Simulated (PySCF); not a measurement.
**KBr (SMILES [K][Br]) at 4 levels**

Aim: a comparison of 4 runs (HF/3-21G, HF/def2-SVP, CCSD/STO-3G, CCSD/3-21G) of KBr. 

The results are computed with PySCF 2.14.0.

### 1 Starting point

The species is KBr (2 atoms), meant as a singlet with charge 0. SMILES: `[K][Br]`. The shape is that of a PBE0-D4/def2-TZVP optimisation.

Bond lengths: K1–Br2 2.848 Å.

### 2 Energy and forces at HF/3-21G (run 1)

Contents of geometry.xyz:

```xyz
2
BrK
K      1.227000    -0.459700     0.613400
Br    -1.197500     0.399500    -0.609300
```

Contents of run.py:

```python
from pyscf import gto

mol = gto.M(
    atom='geometry.xyz',
    charge=0,
    verbose=4,
    max_memory=1860,
    basis='3-21g',
)

mf = mol.RHF()
mf.conv_tol = 1e-10
mf.kernel()
if not mf.converged:
    mf = mf.newton().run(mf.mo_coeff, mf.mo_occ)

e_tot = mf.e_tot
print('E = %.10f Eh' % e_tot)
grad = mf.nuc_grad_method().kernel()
mf.analyze()
```

Run with:

```
OMP_NUM_THREADS=1 python run.py
```

Output:

```text
PySCF version 2.14.0

[INPUT] num. atoms = 2
[INPUT] num. electrons = 54
[INPUT] charge = 0
[INPUT] spin (= nelec alpha-beta = 2S) = 0
[INPUT] symmetry False subgroup None
[INPUT] Mole.unit = angstrom
[INPUT] Symbol           X                Y                Z      unit          X                Y                Z       unit  Magmom
[INPUT]  1 K      1.227000000000  -0.459700000000   0.613400000000 AA    2.318693954841  -0.868707099463   1.159158004808 Bohr   0.0
[INPUT]  2 Br    -1.197500000000   0.399500000000  -0.609300000000 AA   -2.262947034167   0.754945586764  -1.151410127697 Bohr   0.0

nuclear repulsion = 123.558984086034
number of shells = 19
number of NR pGTOs = 93
number of NR cGTOs = 39
basis = 3-21g
ecp = {}

[... 48 lines left out ...]
One-electron Energy =                -4643.224295478723434
[... 7 lines left out ...]
MO #3   energy= -64.6200060279659  occ= 2
[... 5 lines left out ...]
MO #9   energy= -11.4522570806509  occ= 2
[... 5 lines left out ...]
MO #15  energy= -2.91834245782826  occ= 2
[... 5 lines left out ...]
MO #21  energy= -0.973235537114694 occ= 2
[... 5 lines left out ...]
MO #27  energy= -0.283440095866102 occ= 2
[... 5 lines left out ...]
MO #33  energy= 0.109833425442357  occ= 0
[... 5 lines left out ...]
MO #39  energy= 1.05438868500494   occ= 0
[... 44 lines left out ...]
Dipole moment(X, Y, Z, Debye): 10.21649, -3.62055,  5.15228
```

Wall time 4.2 s (1 thread of Intel Xeon at 2.50GHz (Skylake/Cascade Lake), shared host); peak memory 0.12 GiB.

### 3 Energy and forces at HF/def2-SVP (run 2)

Contents of input.py:

```python
from pyscf import gto, scf

mol = gto.M(
    atom='''
K      1.227000    -0.459700     0.613400
Br    -1.197500     0.399500    -0.609300
''',
    max_memory=1860,
    verbose=3,
    charge=0,
    basis='def2-svp',
)

hf = scf.RHF(mol)
hf.conv_tol = 1e-10
hf.kernel()
if not hf.converged:
    hf = hf.newton().run(hf.mo_coeff, hf.mo_occ)

e_final = hf.e_tot
print(f'total energy: {e_final:.8f} hartree')
grad = hf.nuc_grad_method().kernel()
hf.analyze()
```

Run with:

```
OMP_NUM_THREADS=1 python input.py
```

Output:

```text
converged SCF energy = -3171.26765627698
total energy: -3171.26765628 hartree
--------------- RHF gradients ---------------
         x                y                z
0 K    -0.0041488170     0.0014702675    -0.0020922906
1 Br     0.0041488170    -0.0014702675     0.0020922906
----------------------------------------------
**** MO energy ****
MO #1   energy= -489.827468967054  occ= 2
MO #2   energy= -133.533381842614  occ= 2
MO #3   energy= -64.995306333249   occ= 2
MO #4   energy= -58.3665908469089  occ= 2
MO #5   energy= -58.366552687939   occ= 2
MO #6   energy= -58.366552687939   occ= 2
MO #7   energy= -14.4968024717514  occ= 2
MO #8   energy= -11.5302122675075  occ= 2
MO #9   energy= -11.5302122675074  occ= 2
MO #10  energy= -11.5298199545662  occ= 2
MO #11  energy= -9.68528097328574  occ= 2
MO #12  energy= -7.29690585380568  occ= 2
MO #13  energy= -7.29608241407765  occ= 2
MO #14  energy= -7.29608241407755  occ= 2
MO #15  energy= -3.03805699102354  occ= 2
MO #16  energy= -3.03780650552451  occ= 2
MO #17  energy= -3.0378065055245   occ= 2
MO #18  energy= -3.03722928256512  occ= 2
MO #19  energy= -3.03722928256509  occ= 2
MO #20  energy= -1.75810648415884  occ= 2
MO #21  energy= -0.968009145475678 occ= 2
MO #22  energy= -0.967342808512775 occ= 2
MO #23  energy= -0.967342808512755 occ= 2
MO #24  energy= -0.844551566137112 occ= 2
MO #25  energy= -0.311957191395995 occ= 2
MO #26  energy= -0.301081395053941 occ= 2
MO #27  energy= -0.301081395053919 occ= 2
MO #28  energy= -0.00826025000993891 occ= 0
MO #29  energy= 0.0598813945757746 occ= 0
MO #30  energy= 0.0704809187783992 occ= 0
MO #31  energy= 0.0704809187784007 occ= 0
MO #32  energy= 0.117542326297173  occ= 0
MO #33  energy= 0.214776373925214  occ= 0
MO #34  energy= 0.214776373925247  occ= 0
MO #35  energy= 0.244973243868078  occ= 0
MO #36  energy= 0.244973243868084  occ= 0
MO #37  energy= 0.300737434491596  occ= 0
MO #38  energy= 0.674225671841474  occ= 0
MO #39  energy= 0.708974222426961  occ= 0
MO #40  energy= 0.708974222426989  occ= 0
MO #41  energy= 0.725713856170167  occ= 0
MO #42  energy= 0.727635660555487  occ= 0
MO #43  energy= 0.727635660555535  occ= 0
MO #44  energy= 0.865731296341768  occ= 0
MO #45  energy= 0.865731296341781  occ= 0
MO #46  energy= 0.877246131853841  occ= 0
MO #47  energy= 0.877246131853868  occ= 0
MO #48  energy= 0.903555737336442  occ= 0
MO #49  energy= 1.00511179816857   occ= 0
MO #50  energy= 1.00511179816868   occ= 0
MO #51  energy= 1.06229560107272   occ= 0
MO #52  energy= 4.03633172218503   occ= 0
MO #53  energy= 4.0363317221851    occ= 0
MO #54  energy= 4.05465815828008   occ= 0
MO #55  energy= 4.05726417517216   occ= 0
MO #56  energy= 4.05726417517219   occ= 0
 ** Mulliken atomic charges  **
charge of    0K =      0.87080
charge of    1Br =     -0.87080
Dipole moment(X, Y, Z, Debye):  9.34219, -3.31071,  4.71136
```

Run time: 6.7 s. Hardware: 1 thread of Intel Xeon at 2.50GHz (Skylake/Cascade Lake), shared host; peak memory 0.13 GiB.

Run 3 isn't shown in full; the table further down has it.

### 4 The energy at CCSD/3-21G (run 4)

Contents of run.py:

```python
from pyscf import gto, scf, cc

system = gto.M(
    atom=[
    ('K', (1.227000, -0.459700, 0.613400)),
    ('Br', (-1.197500, 0.399500, -0.609300)),
],
    max_memory=1860,
    verbose=3,
    basis='3-21g',
)

calc0 = scf.RHF(system)
calc0.conv_tol = 1e-10
calc0.kernel()
if not calc0.converged:
    calc0 = calc0.newton().run(calc0.mo_coeff, calc0.mo_occ)

mycc = cc.CCSD(calc0, frozen=14)
mycc.kernel()
energy = mycc.e_tot
print('E(%s) = %.9f' % ('CCSD', energy))
calc0.analyze()
```

Run with:

```
OMP_NUM_THREADS=1 python run.py
```

Output:

```text
converged SCF energy = -3156.27889269156
E(CCSD) = -3156.317785278076  E_corr = -0.03889258651548733
E(CCSD) = -3156.317785278
**** MO energy ****
MO #1   energy= -486.612429383506  occ= 2
MO #2   energy= -132.638015223024  occ= 2
MO #3   energy= -64.6200060279659  occ= 2
MO #4   energy= -57.8075641477865  occ= 2
MO #5   energy= -57.8072555766063  occ= 2
MO #6   energy= -57.8072555766061  occ= 2
MO #7   energy= -14.4364638191174  occ= 2
MO #8   energy= -11.4522570806509  occ= 2
MO #9   energy= -11.4522570806509  occ= 2
MO #10  energy= -11.451915835519   occ= 2
MO #11  energy= -9.61399809352825  occ= 2
MO #12  energy= -7.19069688343155  occ= 2
MO #13  energy= -7.18882476673354  occ= 2
MO #14  energy= -7.1888247667335   occ= 2
MO #15  energy= -2.91834245782826  occ= 2
MO #16  energy= -2.91775574392082  occ= 2
MO #17  energy= -2.91775574392079  occ= 2
MO #18  energy= -2.9161557110225   occ= 2
MO #19  energy= -2.91615571102249  occ= 2
MO #20  energy= -1.76718516254993  occ= 2
MO #21  energy= -0.973235537114694 occ= 2
MO #22  energy= -0.972008335885763 occ= 2
MO #23  energy= -0.972008335885691 occ= 2
MO #24  energy= -0.828600366415885 occ= 2
MO #25  energy= -0.291883962231625 occ= 2
MO #26  energy= -0.283440095866107 occ= 2
MO #27  energy= -0.283440095866102 occ= 2
MO #28  energy= -0.0178253332417033 occ= 0
MO #29  energy= 0.0265637038342358 occ= 0
MO #30  energy= 0.0265637038342475 occ= 0
MO #31  energy= 0.0555658485850817 occ= 0
MO #32  energy= 0.0821872676833409 occ= 0
MO #33  energy= 0.109833425442357  occ= 0
MO #34  energy= 0.109833425442395  occ= 0
MO #35  energy= 0.167466293797651  occ= 0
MO #36  energy= 0.976967853585381  occ= 0
MO #37  energy= 0.976967853585412  occ= 0
MO #38  energy= 0.988349198984337  occ= 0
MO #39  energy= 1.05438868500494   occ= 0
 ** Mulliken atomic charges  **
charge of    0K =      0.84304
charge of    1Br =     -0.84304
Dipole moment(X, Y, Z, Debye): 10.21649, -3.62055,  5.15228
```

Run time: 5.2 s. Hardware: 1 thread of Intel Xeon at 2.50GHz (Skylake/Cascade Lake), shared host; peak memory 0.12 GiB.

### 5 All runs side by side

| run | level | task | frozen core orbitals | energy (Eh) | dipole moment (D) of the reference | HOMO energy (eV) | LUMO energy (eV) | wall time |
| --- | --- | --- | --- | --- | --- | --- | --- | --- |
| 1 | HF/3-21G | gradient | – | -3156.278893 | 12.00 | -7.71 | -0.49 | 4.2 s |
| 2 | HF/def2-SVP | gradient | – | -3171.267656 | 10.97 | -8.19 | -0.22 | 6.7 s |
| 3 | CCSD/STO-3G | energy | 14 | -3137.833968 | 9.40 | -4.77 | 4.08 | 3.3 s |
| 4 | CCSD/3-21G | energy | 14 | -3156.317785 | 12.00 | -7.71 | -0.49 | 5.2 s |

### 6 What came out

| quantity | value |
| --- | --- |
| run 4: total energy | -3156.31779 Eh |
| run 4: dipole moment (Hartree–Fock density) | 12.00 D |
| run 4: HOMO energy (Hartree–Fock orbitals) | -7.71 eV |
| run 4: LUMO energy (Hartree–Fock orbitals) | -0.49 eV |
| run 4: HOMO–LUMO gap (Hartree–Fock orbitals) | 7.23 eV |
| run 4: correlation energy (14 core orbitals frozen) | -38.9 mEh |
| run 4: T1 diagnostic | 0.008 |

In run 3 the basis is minimal, so dipoles, gaps and forces are rough. All runs together took 19 s, the longest 6.7 s.
